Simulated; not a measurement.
**GaF3: one candidate of a structure search**

The task: take a trial cell of GaF3 to zero force and stress, then test the end with a random kick.

Program: an electronic-structure code. Level of theory: DFT PBE, scalar-relativistic, plane waves, PAW. These are calculated values, not measurements.

**1. Starting point**

The structure is tetragonal, space group P4/mmm (No. 123). Conventional cell: a = 3.028 Å, b = 3.028 Å, c = 5.541 Å, α = 90.00°, β = 90.00°, γ = 90.00°. Ga (site symmetry 4/mmm) is surrounded by 6 F at 1.86 to 2.14 Å. Around F (site symmetry 4mm) lie 1 F at 1.83 Å and 1 Ga at 1.86 Å. F (site symmetry 4/mmm) has 4 Ga at 2.14 Å as nearest neighbours.

Structure file:

```
CELL_PARAMETERS angstrom
3.02846 0.00000 0.00000
0.00000 3.02846 0.00000
0.00000 0.00000 5.54078
ATOMIC_POSITIONS crystal
Ga 0.00000 0.00000 0.50000
F 0.00000 0.00000 0.83508
F 0.00000 0.00000 0.16492
F 0.50000 0.50000 0.50000
```

Recipe of the guess: random cell by space group and Wyckoff sites (P4/mmm, No. 123). Its size is a rough estimate.

**2. A first look at the guess**

Input file input.yaml:

```yaml
crystal:
  lattice:
    - [3.02845827, 0.0, 0.0]
    - [0.0, 3.02845827, 0.0]
    - [0.0, 0.0, 5.54078244]
  atoms:
    - { symbol: Ga, position: [0.0, 0.0, 0.5] }
    - { symbol: F, position: [0.0, 0.0, 0.83508426] }
    - { symbol: F, position: [0.0, 0.0, 0.16491574] }
    - { symbol: F, position: [0.5, 0.5, 0.5] }
basis:
  ecutwfc: 420
kpoints:
  mp_grid: { grid: [6, 6, 4] }
hamiltonian:
  xc: pbe
scf:
  occupations: { method: gaussian, width: 0.1 }
  lower_state_search: "off"
output:
  forces: true
  stress: true
  eigenvalues: true
```

The run is started by

```sh
$ dft run input.yaml --threads 1 --pin off --max-ram 2048MiB --backend cpu --events-out ev --progress --plain --runs-dir out
```

The program printed, shortened:

```text
[...]
SCF converged after 7 iterations
Free energy (F): -6206.919933 eV
[...]
E sigma→0 (E₀):  -6206.919933 eV
Fermi energy:    2.880899 eV
[...]
--- Forces (eV/Å), atoms counted from 1 ---
  atom   1  Ga     0.00000000     0.00000000     0.00000000
  atom   2  F      0.00000000     0.00000000    -5.82320805
  atom   3  F      0.00000000     0.00000000     5.82320805
  atom   4  F     -0.00000000     0.00000000     0.00000000
[...]
--- Stress (GPa, compression-positive) ---
       10.051580       0.000000       0.000000
        0.000000      10.051580       0.000000
        0.000000       0.000000      -5.165201
  P = ⅓ Tr σ = 4.9793 GPa (49.793 kbar)
--- Band table (eV; the first three rows and the last of 30) ---
  k-point 0: bands = ["-21.6321", "-18.9242", "-17.5066", "-11.6601", "-11.4471", "-11.1977", "-11.1977", "-11.0812", "-3.2509", "-3.0940", "-3.0940", "-2.2842", "1.1415", "1.1415", "1.9202", "2.1148", "2.1148", "3.5567", "12.6972", "12.8189", "14.0715"]
[...]
```

Run time: 2 s. Hardware: 1 thread of Arm Neoverse V2, shared host; peak memory 0.31 GiB.

Read-out: pressure 5.0 GPa, largest force 5.82 eV/Å, gap on this mesh 1.36 eV. A cheap, loose relaxation comes first.

**3. Rough relaxation on the coarse mesh**

input.yaml: that of step 2 with these lines changed.

```diff
@@ -23 +23,6 @@
   eigenvalues: true
+relax:
+  adjacent_minimum: "off"
+  f_tol: 0.04
+  max_steps: 70
+  cell: { stress_tol: 0.4 }
```

The run is started by

```sh
$ dft run input.yaml --threads 1 --pin off --max-ram 2048MiB --backend cpu --events-out ev --progress --plain --runs-dir out
```

The program printed:

```text
Warning: RAYON_NUM_THREADS=1 ignored (pool sized by the plan → 1); use --threads N
Engine: dft, aarch64-unknown-linux-gnu
Pseudopotentials: kind: paw
Pseudopotential: Ga, paw, valence charge 13, recommended cutoff 420 eV (normal), Ga.paw
Pseudopotential: F, paw, valence charge 7, recommended cutoff 420 eV (normal), F.paw
Functional definition: PBE
  parameter kappa = 0.804
  parameter beta = 0.06672455060314922
  exchange = pbe_x(kappa = kappa, mu = beta*pi^2/3)
  correlation = pbe_c(beta = beta)
Crystal: 4 atoms, lattice volume = 50.818 Å³
Basis set: ecut = 420 eV, 995 PW (Γ), exchange–correlation on 48×48×80 points (8 copies of the dense FFT grid, shifted against one another)
Bands: 21, of which v1, the nominal top of the filled ones, is band 17 counted from 1 (16 counted from 0)
Symmetry: 16 space group operations
Space group: P4/mmm (ITA 123), of the structure as read, at distance tolerance 3.7e-5 Å
k-points: 30 of 144
Non-local potential: Ga, projectors of the file, l = 0: 2, l = 1: 2, l = 2: 3, l = 3: 1
Non-local potential: F, projectors of the file, l = 0: 2, l = 1: 2, l = 2: 1
PAW form: soft (Blöchl's): semilocal exchange-correlation on the pseudo side does not see the compensation charge
PAW one-centre angular grid: Ga, 590 points (default); XC on 64 Gauss nodes
PAW one-centre angular grid: F, 110 points (default); XC on 64 Gauss nodes
Initial density: superposition of atomic densities (neutral atoms: chi_scale 0, normalization atom), corrected by the library's trained network
Initial wavefunctions: pseudopotential atomic-orbital guess
Functional: x = pbe(κ = 0.804, μ = 0.2195149727645171), c = pbe(β = 0.06672455060314922)
SCF iter   1: F=—  HF=-6206.932101 eV  |F-HF|=—  |Δ(HF+E_count)|=         —  Δρ=1.14e-2  dr2=5.89e-2  ethr=1.77e-3  ⟨swp⟩=5.5  Hψ=2795  notcnv=0
preconditioner: auto → none  [insulator: Δε(μ)=1.487 eV  Ē_g=17.846 eV  σ=0.100 eV  W_gap=1.00  n_scr=16 (ndim 8)  ℏωp=30.4 eV  f_vac=0.187  D(μ)=0.00/eV (n_scr^D=0)  ε∞_Penn≈3.9]
SCF iter   2: F=—  HF=-6206.939416 eV  |F-HF|=—  |Δ(HF+E_count)|=   7.32e-3  Δρ=1.41e-2  dr2=9.68e-2  ethr=1.73e-4  ⟨swp⟩=2.1  Hψ=1220  notcnv=0
SCF iter   3: F=—  HF=-6206.920667 eV  |F-HF|=—  |Δ(HF+E_count)|=   1.87e-2  Δρ=2.16e-3  dr2=1.06e-3  ethr=1.73e-4  ⟨swp⟩=2.0  Hψ=939  notcnv=0
SCF iter   4: F=—  HF=-6206.920621 eV  |F-HF|=—  |Δ(HF+E_count)|=   4.53e-5  Δρ=3.39e-4  dr2=1.71e-5  ethr=3.12e-6  ⟨swp⟩=2.3  Hψ=1321  notcnv=0
SCF iter   5: F=—  HF=-6206.919932 eV  |F-HF|=—  |Δ(HF+E_count)|=   6.90e-4  Δρ=7.34e-5  dr2=1.29e-6  ethr=5.02e-8  ⟨swp⟩=2.0  Hψ=1094  notcnv=0
SCF iter   6: F=—  HF=-6206.919933 eV  |F-HF|=—  |Δ(HF+E_count)|=   1.26e-6  Δρ=3.70e-5  dr2=2.92e-7  ethr=2.94e-10  ⟨swp⟩=6.8  Hψ=3126  notcnv=0
SCF iter   7: F=-6206.919933 eV  HF=-6206.919933 eV  |F-HF|=2.27e-8  |Δ(HF+E_count)|=   2.41e-7  Δρ=1.53e-5  dr2=7.50e-8  ethr=2.94e-10  ⟨swp⟩=5.9  Hψ=2830  notcnv=0
SCF 1 converged in 7 iterations: F = -6206.919933 eV  dr2 = 7.50e-8
relax step   1: F+E_penalty+E_count = -6206.91993330 eV  Δ(F+E_penalty+E_count) = +0.000e0 eV  max|allowed force component| = 5.823e0 eV/Å  Δτ_max = 0.0000 Å  P = +4.979 GPa  Ω = 50.818 Å³  (7 SCF iters, dr2 threshold 1.00e-7 eV, accepted)
Crystal: 4 atoms, lattice volume = 54.480 Å³
Basis set: ecut = 420 eV, 1059 PW (Γ), exchange–correlation on 48×48×80 points (8 copies of the dense FFT grid, shifted against one another)
Initial density: handed on by an earlier stage of this run
Initial wavefunctions: those handed on with the density
iter 1 solved again at ethr=6.29e-4 eV; its pass at ethr=3.10e-3 eV (dr2=2.14e-1 eV) is discarded
SCF iter   1: F=—  HF=-6207.849332 eV  |F-HF|=—  |Δ(HF+E_count)|=         —  Δρ=3.32e-2  dr2=2.12e-1  ethr=6.29e-4  ⟨swp⟩=1.0  Hψ=3436  notcnv=0
preconditioner: auto → none  [insulator: Δε(μ)=2.629 eV  Ē_g=17.741 eV  σ=0.100 eV  W_gap=1.00  n_scr=16 (ndim 8)  ℏωp=29.3 eV  f_vac=0.218  D(μ)=0.00/eV (n_scr^D=0)  ε∞_Penn≈3.7]
SCF iter   2: F=—  HF=-6207.851533 eV  |F-HF|=—  |Δ(HF+E_count)|=   2.20e-3  Δρ=2.28e-2  dr2=1.71e-1  ethr=6.22e-4  ⟨swp⟩=3.6  Hψ=1258  notcnv=0
SCF iter   3: F=—  HF=-6207.819740 eV  |F-HF|=—  |Δ(HF+E_count)|=   3.18e-2  Δρ=1.27e-2  dr2=1.67e-2  ethr=5.02e-4  ⟨swp⟩=2.9  Hψ=1331  notcnv=0
SCF iter   4: F=—  HF=-6207.821475 eV  |F-HF|=—  |Δ(HF+E_count)|=   1.73e-3  Δρ=4.37e-3  dr2=3.06e-3  ethr=4.91e-5  ⟨swp⟩=2.2  Hψ=982  notcnv=0
SCF iter   5: F=—  HF=-6207.821226 eV  |F-HF|=—  |Δ(HF+E_count)|=   2.49e-4  Δρ=8.39e-4  dr2=6.41e-5  ethr=8.99e-6  ⟨swp⟩=2.8  Hψ=1093  notcnv=0
SCF iter   6: F=—  HF=-6207.820797 eV  |F-HF|=—  |Δ(HF+E_count)|=   4.28e-4  Δρ=1.27e-4  dr2=3.08e-6  ethr=1.89e-7  ⟨swp⟩=2.6  Hψ=1154  notcnv=0
SCF iter   7: F=—  HF=-6207.820798 eV  |F-HF|=—  |Δ(HF+E_count)|=   9.04e-7  Δρ=3.08e-5  dr2=2.45e-7  ethr=1.18e-9  ⟨swp⟩=6.9  Hψ=3137  notcnv=0
SCF iter   8: F=-6207.820798 eV  HF=-6207.820798 eV  |F-HF|=7.05e-9  |Δ(HF+E_count)|=   2.74e-7  Δρ=7.29e-6  dr2=1.01e-8  ethr=7.21e-10  ⟨swp⟩=5.5  Hψ=2753  notcnv=0
SCF 2 converged in 8 iterations: F = -6207.820798 eV  dr2 = 1.01e-8
relax step   2: F+E_penalty+E_count = -6207.82079770 eV  Δ(F+E_penalty+E_count) = -9.009e-1 eV  max|allowed force component| = 3.044e0 eV/Å  Δτ_max = 0.0976 Å  P = -0.571 GPa  Ω = 54.480 Å³  energy of the carried Pulay correction = -1.663e-2 eV  (8 SCF iters, dr2 threshold 4.00e-7 eV, accepted)
Crystal: 4 atoms, lattice volume = 55.618 Å³
Basis set: ecut = 420 eV, 1075 PW (Γ), exchange–correlation on 48×48×80 points (8 copies of the dense FFT grid, shifted against one another)
iter 1 solved again at ethr=3.58e-4 eV; its pass at ethr=3.10e-3 eV (dr2=1.22e-1 eV) is discarded
SCF iter   1: F=—  HF=-6208.130782 eV  |F-HF|=—  |Δ(HF+E_count)|=         —  Δρ=3.17e-2  dr2=1.20e-1  ethr=3.58e-4  ⟨swp⟩=1.0  Hψ=3601  notcnv=0
preconditioner: auto → none  [insulator: Δε(μ)=3.938 eV  Ē_g=18.267 eV  σ=0.100 eV  W_gap=1.00  n_scr=16 (ndim 8)  ℏωp=29.0 eV  f_vac=0.239  D(μ)=0.00/eV (n_scr^D=0)  ε∞_Penn≈3.5]
SCF iter   2: F=—  HF=-6208.132528 eV  |F-HF|=—  |Δ(HF+E_count)|=   1.75e-3  Δρ=1.59e-2  dr2=5.28e-2  ethr=3.52e-4  ⟨swp⟩=2.8  Hψ=1253  notcnv=0
SCF iter   3: F=—  HF=-6208.125757 eV  |F-HF|=—  |Δ(HF+E_count)|=   6.77e-3  Δρ=9.89e-3  dr2=9.50e-3  ethr=1.55e-4  ⟨swp⟩=2.0  Hψ=1156  notcnv=0
SCF iter   4: F=—  HF=-6208.127619 eV  |F-HF|=—  |Δ(HF+E_count)|=   1.86e-3  Δρ=4.00e-3  dr2=2.56e-3  ethr=2.80e-5  ⟨swp⟩=2.1  Hψ=990  notcnv=0
SCF iter   5: F=—  HF=-6208.127460 eV  |F-HF|=—  |Δ(HF+E_count)|=   1.59e-4  Δρ=7.73e-4  dr2=5.81e-5  ethr=7.53e-6  ⟨swp⟩=2.3  Hψ=974  notcnv=0
SCF iter   6: F=—  HF=-6208.127204 eV  |F-HF|=—  |Δ(HF+E_count)|=   2.56e-4  Δρ=1.30e-4  dr2=2.23e-6  ethr=1.71e-7  ⟨swp⟩=2.2  Hψ=1047  notcnv=0
SCF iter   7: F=-6208.127205 eV  HF=-6208.127205 eV  |F-HF|=2.60e-8  |Δ(HF+E_count)|=   7.10e-7  Δρ=2.87e-5  dr2=1.35e-7  ethr=1.18e-9  ⟨swp⟩=6.8  Hψ=3138  notcnv=0
SCF 3 converged in 7 iterations: F = -6208.127205 eV  dr2 = 1.35e-7
relax step   3: F+E_penalty+E_count = -6208.12720502 eV  Δ(F+E_penalty+E_count) = -3.064e-1 eV  max|allowed force component| = 4.587e-1 eV/Å  Δτ_max = 0.1036 Å  P = +5.831 GPa  Ω = 55.618 Å³  energy of the carried Pulay correction = -2.156e-2 eV  (7 SCF iters, dr2 threshold 4.00e-7 eV, accepted)
[... from here on, the SCF cycles and remarks between the steps are left out ...]
relax step   4: F+E_penalty+E_count = -6208.19076844 eV  Δ(F+E_penalty+E_count) = -6.356e-2 eV  max|allowed force component| = 2.399e-1 eV/Å  Δτ_max = 0.0099 Å  P = +1.283 GPa  Ω = 57.360 Å³  energy of the carried Pulay correction = -2.892e-2 eV  (7 SCF iters, dr2 threshold 4.00e-7 eV, accepted)
relax step   5: F+E_penalty+E_count = -6208.21872997 eV  Δ(F+E_penalty+E_count) = -2.796e-2 eV  max|allowed force component| = 5.404e-2 eV/Å  Δτ_max = 0.0381 Å  P = +0.359 GPa  Ω = 58.500 Å³  energy of the carried Pulay correction = -3.360e-2 eV  (7 SCF iters, dr2 threshold 4.00e-7 eV, accepted)
relax step   6: F+E_penalty+E_count = -6208.21972386 eV  Δ(F+E_penalty+E_count) = -9.939e-4 eV  max|allowed force component| = 7.280e-3 eV/Å  Δτ_max = 0.0161 Å  P = -0.067 GPa  Ω = 59.027 Å³  energy of the carried Pulay correction = -3.574e-2 eV  (6 SCF iters, dr2 threshold 4.00e-7 eV, accepted)
relax step   7: F+E_penalty+E_count = -6208.31468983 eV  Δ(F+E_penalty+E_count) = -9.497e-2 eV  max|allowed force component| = 3.279e-2 eV/Å  Δτ_max = 0.0000 Å  P = +2.490 GPa  Ω = 59.027 Å³  stress off target by 2.95e0 GPa  SCF on the basis re-selected at this cell (its energy is not comparable with the rows above)  (8 SCF iters)
relax step   8: F+E_penalty+E_count = -6208.33183818 eV  Δ(F+E_penalty+E_count) = -1.715e-2 eV  max|allowed force component| = 9.949e-3 eV/Å  Δτ_max = 0.0281 Å  P = +1.043 GPa  Ω = 61.385 Å³  energy of the carried Pulay correction = -1.128e-2 eV  (7 SCF iters, dr2 threshold 4.00e-7 eV, accepted)
relax step   9: F+E_penalty+E_count = -6208.32969878 eV  Δ(F+E_penalty+E_count) = +2.139e-3 eV  max|allowed force component| = 9.322e-3 eV/Å  Δτ_max = 0.0329 Å  P = +0.193 GPa  Ω = 63.460 Å³  energy of the carried Pulay correction = -2.461e-2 eV  (7 SCF iters, dr2 threshold 4.00e-7 eV, accepted)
relax step  10: F+E_penalty+E_count = -6208.32582746 eV  Δ(F+E_penalty+E_count) = +3.871e-3 eV  max|allowed force component| = 1.769e-3 eV/Å  Δτ_max = 0.0165 Å  P = +0.009 GPa  Ω = 64.156 Å³  energy of the carried Pulay correction = -2.981e-2 eV  (6 SCF iters, dr2 threshold 4.00e-7 eV, accepted)
relax step  11: F+E_penalty+E_count = -6208.36048097 eV  Δ(F+E_penalty+E_count) = -3.465e-2 eV  max|allowed force component| = 1.087e-2 eV/Å  Δτ_max = 0.0000 Å  P = +0.209 GPa  Ω = 64.156 Å³  stress off target by 5.47e-1 GPa  SCF on the basis re-selected at this cell (its energy is not comparable with the rows above)  (7 SCF iters)
relax step  12: F+E_penalty+E_count = -6208.35968163 eV  Δ(F+E_penalty+E_count) = +7.993e-4 eV  max|allowed force component| = 2.492e-2 eV/Å  Δτ_max = 0.0223 Å  P = +0.185 GPa  Ω = 65.103 Å³  energy of the carried Pulay correction = -3.345e-3 eV  (6 SCF iters, dr2 threshold 4.00e-7 eV, accepted)
relax step  13: F+E_penalty+E_count = -6208.35712344 eV  Δ(F+E_penalty+E_count) = +2.558e-3 eV  max|allowed force component| = 1.411e-1 eV/Å  Δτ_max = 0.0070 Å  P = -0.390 GPa  Ω = 65.700 Å³  energy of the carried Pulay correction = -5.749e-3 eV  (6 SCF iters, dr2 threshold 4.00e-7 eV, rejected (line search))
relax step  14: F+E_penalty+E_count = -6208.35881924 eV  Δ(F+E_penalty+E_count) = +8.624e-4 eV  max|allowed force component| = 2.213e-3 eV/Å  Δτ_max = 0.0051 Å  P = +0.049 GPa  Ω = 65.411 Å³  energy of the carried Pulay correction = -4.569e-3 eV  (8 SCF iters, accepted)
iter 1 solved again at ethr=1.20e-7 eV; its pass at ethr=3.10e-3 eV (dr2=4.09e-5 eV) is discarded
SCF iter   1: F=—  HF=-6208.363266 eV  |F-HF|=—  |Δ(HF+E_count)|=         —  Δρ=2.99e-4  dr2=5.40e-6  ethr=1.20e-7  ⟨swp⟩=3.4  Hψ=4692  notcnv=0
preconditioner: auto → none  [insulator: Δε(μ)=3.707 eV  Ē_g=17.741 eV  σ=0.100 eV  W_gap=1.00  n_scr=16 (ndim 8)  ℏωp=26.8 eV  f_vac=0.310  D(μ)=0.00/eV (n_scr^D=0)  ε∞_Penn≈3.3]
SCF iter   2: F=—  HF=-6208.363517 eV  |F-HF|=—  |Δ(HF+E_count)|=   2.51e-4  Δρ=1.40e-4  dr2=1.91e-6  ethr=1.59e-8  ⟨swp⟩=2.6  Hψ=1208  notcnv=0
SCF iter   3: F=—  HF=-6208.363716 eV  |F-HF|=—  |Δ(HF+E_count)|=   1.99e-4  Δρ=6.86e-5  dr2=4.93e-7  ethr=5.61e-9  ⟨swp⟩=3.0  Hψ=1160  notcnv=0
SCF iter   4: F=—  HF=-6208.363768 eV  |F-HF|=—  |Δ(HF+E_count)|=   5.19e-5  Δρ=1.31e-5  dr2=6.23e-8  ethr=1.45e-9  ⟨swp⟩=2.2  Hψ=1116  notcnv=0
SCF iter   5: F=—  HF=-6208.363768 eV  |F-HF|=—  |Δ(HF+E_count)|=   3.06e-7  Δρ=6.05e-6  dr2=1.41e-8  ethr=1.83e-10  ⟨swp⟩=2.0  Hψ=1140  notcnv=0
SCF iter   6: F=-6208.363768 eV  HF=-6208.363768 eV  |F-HF|=1.64e-8  |Δ(HF+E_count)|=   1.00e-7  Δρ=2.05e-6  dr2=1.32e-9  ethr=7.53e-12  ⟨swp⟩=4.0  Hψ=2623  notcnv=0
SCF 15 converged in 6 iterations: F = -6208.363768 eV  dr2 = 1.32e-9
relax step  15: F+E_penalty+E_count = -6208.36376850 eV  Δ(F+E_penalty+E_count) = -4.949e-3 eV  max|allowed force component| = 3.605e-3 eV/Å  Δτ_max = 0.0000 Å  P = +0.074 GPa  Ω = 65.411 Å³  stress off target by 2.66e-1 GPa  SCF on the basis re-selected at this cell (its energy is not comparable with the rows above)  (6 SCF iters)
basis re-selected at this cell: Δ(F+E_penalty+E_count) = -4.949e-3 eV, ΔP = +0.024 GPa vs the last step (what re-selecting the basis moved, of the pressure what is left beyond the Pulay correction that the steps carried, after the strain that the cell walked since its last selection, with what the two solves' SCF thresholds leave and, on support functions, any second-order correction that the steps lacked; it is no measure of the basis error at this ecutwfc). This SCF's stress stands 2.66e-1 GPa from its target on what of the cell is left free (relax.cell.stress_tol is 4.00e-1 GPa) and its largest allowed force component is 3.60e-3 eV/Å (relax.f_tol is 4.00e-2 eV/Å): within both
SCF converged after 6 iterations
Free energy (F): -6208.363768 eV
Harris-Foulkes:  -6208.363768 eV  (|F-HF|=1.64e-8)
Internal energy: -6208.363768 eV  (E = F + TS)
E sigma→0 (E₀):  -6208.363768 eV
Fermi energy:    0.337918 eV
--- Per-component energies (eV) ---
  E_band       = -328.308836
  E_kinetic    = 730.095779
  E_local      = -5252.929409  (includes V_loc(G=0)·N_el)
  E_nonlocal   = 651.473501
  E_hartree    = 2262.178371
  E_xc         = -304.603254
  E_vxc        = -359.944205  (∫ρ·V_xc dr)
  E_paw        = -2597.186552  (= ΣΔE_a)
  E_vpaw       = -621.367320  (= ΣTr[D̂ρ^β])
  E_aug_tail   = 0.006029  (compensation charges beyond the density's cutoff)
  E_ewald      = -1697.398234
  E_smearing   = -0.000000  (= −TS)
  E_closure    = -0.000000  (closes the sum)
  Σ components = -6208.363768   (vs F -6208.363768, Δ=0.00e0)
--- Forces (eV/Å), atoms counted from 1 ---
  atom   1  Ga    -0.00000000    -0.00000000     0.00000000
  atom   2  F      0.00000000     0.00000000    -0.00360491
  atom   3  F      0.00000000     0.00000000     0.00360491
  atom   4  F     -0.00000000    -0.00000000     0.00000000
  max |Σ_I F_I| component: 4.34e-19 eV/Å
--- Stress (GPa, compression-positive) ---
       -0.022763       0.000000       0.000000
        0.000000      -0.022763       0.000000
        0.000000       0.000000       0.266175
  P = ⅓ Tr σ = 0.0735 GPa (0.735 kbar)
--- Band table (eV; the first three rows and the last of 30) ---
  k-point 0: bands = ["-22.9004", "-21.7809", "-21.4121", "-14.0689", "-13.9306", "-13.7536", "-13.7536", "-13.4461", "-5.1017", "-4.5500", "-4.5500", "-4.1068", "-2.8234", "-1.7453", "-1.7453", "-1.5837", "-1.5837", "2.1907", "9.4657", "10.0229", "11.2842"]
  k-point 1: bands = ["-22.8989", "-21.7665", "-21.4312", "-14.0689", "-13.9306", "-13.7537", "-13.7537", "-13.4366", "-5.0013", "-4.5496", "-4.5496", "-4.1917", "-2.9385", "-1.7281", "-1.7281", "-1.6030", "-1.6030", "2.3818", "8.6882", "11.0633", "11.2948"]
  k-point 2: bands = ["-22.8973", "-21.7500", "-21.4522", "-14.0689", "-13.9306", "-13.7537", "-13.7537", "-13.4272", "-4.8586", "-4.5489", "-4.5489", "-4.3235", "-3.0433", "-1.7021", "-1.7021", "-1.6310", "-1.6310", "2.5747", "8.2759", "11.3056", "12.0281"]
  k-point 29: bands = ["-22.5541", "-21.7554", "-21.3177", "-13.8859", "-13.8236", "-13.7978", "-13.7978", "-13.4094", "-5.9485", "-5.9485", "-4.1938", "-3.6684", "-3.2272", "-2.2303", "-2.2303", "-2.0480", "-2.0480", "5.0045", "8.1761", "8.1761", "13.6359"]
--- Relaxed structure (12 steps of the walk, 11 accepted, 3 SCFs on fresh bases) ---
  F+E_penalty+E_count = -6208.36376850 eV   max|allowed force component| = 3.605e-3 eV/Å   (the final SCF, on the basis selected at the relaxed cell)
  cell:  # Å, volume = 65.4106 Å³
    - [3.2012096191190844, 2.0421553164351668e-34, 0.0]
    - [2.1897810019606007e-34, 3.2012096191190844, 0.0]
    - [0.0, 0.0, 6.382926998846195]
  atoms:
    - { symbol: Ga, position: [-1.397337947456755e-37, -9.315586316378367e-38, 0.5] }
    - { symbol: F, position: [-1.4439158790386468e-36, -1.5525977193963945e-37, 0.7682797239322935] }
    - { symbol: F, position: [-1.3818119702627912e-36, 4.657793158189184e-37, 0.2317202760677064] }
    - { symbol: F, position: [0.5, 0.5, 0.5] }
```

Run time: 34 s. Hardware: 1 thread of Arm Neoverse V2, shared host; peak memory 0.34 GiB.

Relaxation path:

```
step  E - E(step 1) (eV/cell)  largest force component (eV/Å)  pressure (GPa)  volume (Å³)
   1                   0.0000                          5.8232            4.98        50.82
   2                  -0.9009                          3.0438           -0.57        54.48
   3                  -1.2073                          0.4587            5.83        55.62
   4                  -1.2708                          0.2399            1.28        57.36
   5                  -1.2988                          0.0540            0.36        58.50
   6                  -1.2998                          0.0073           -0.07        59.03
   7                  -1.3948                          0.0328            2.49        59.03
   8                  -1.4119                          0.0099            1.04        61.39
   9                  -1.4098                          0.0093            0.19        63.46
  10                  -1.4059                          0.0018            0.01        64.16
  11                  -1.4405                          0.0109            0.21        64.16
  12                  -1.4397                          0.0249            0.19        65.10
  13                  -1.4372                          0.1411           -0.39        65.70
  14                  -1.4389                          0.0022            0.05        65.41
  15                  -1.4438                          0.0036            0.07        65.41
```

Step 1 is the start. Steps 7, 11, 15 each repeat the geometry before them on a plane-wave basis chosen anew, so the energy can jump there without any move. Step 13 was tried and not accepted. The walk judges its steps with a correction for the finite basis (Pulay term) that this column leaves out, so accepted steps can climb here and lower ones be refused.

|  | before | after | change |
| --- | --- | --- | --- |
| a (Å) | 3.028 | 3.201 | +5.7 % |
| b (Å) | 3.028 | 3.201 | +5.7 % |
| c (Å) | 5.541 | 6.383 | +15.2 % |
| volume (Å³/atom) | 12.70 | 16.35 | +28.7 % |
| shortest distance (Å) | 1.828 | 1.712 | -6.3 % |
| space group (0.01 Å) | P4/mmm | P4/mmm | same |

The end holds layers, chains or molecules that no bond joins, and this functional has no dispersion term, so the space between them comes out too large.

Forces and stress were held to the start's 16 operations: a distortion of lower symmetry was not tested.

(Part 1 of 4 ends here.)
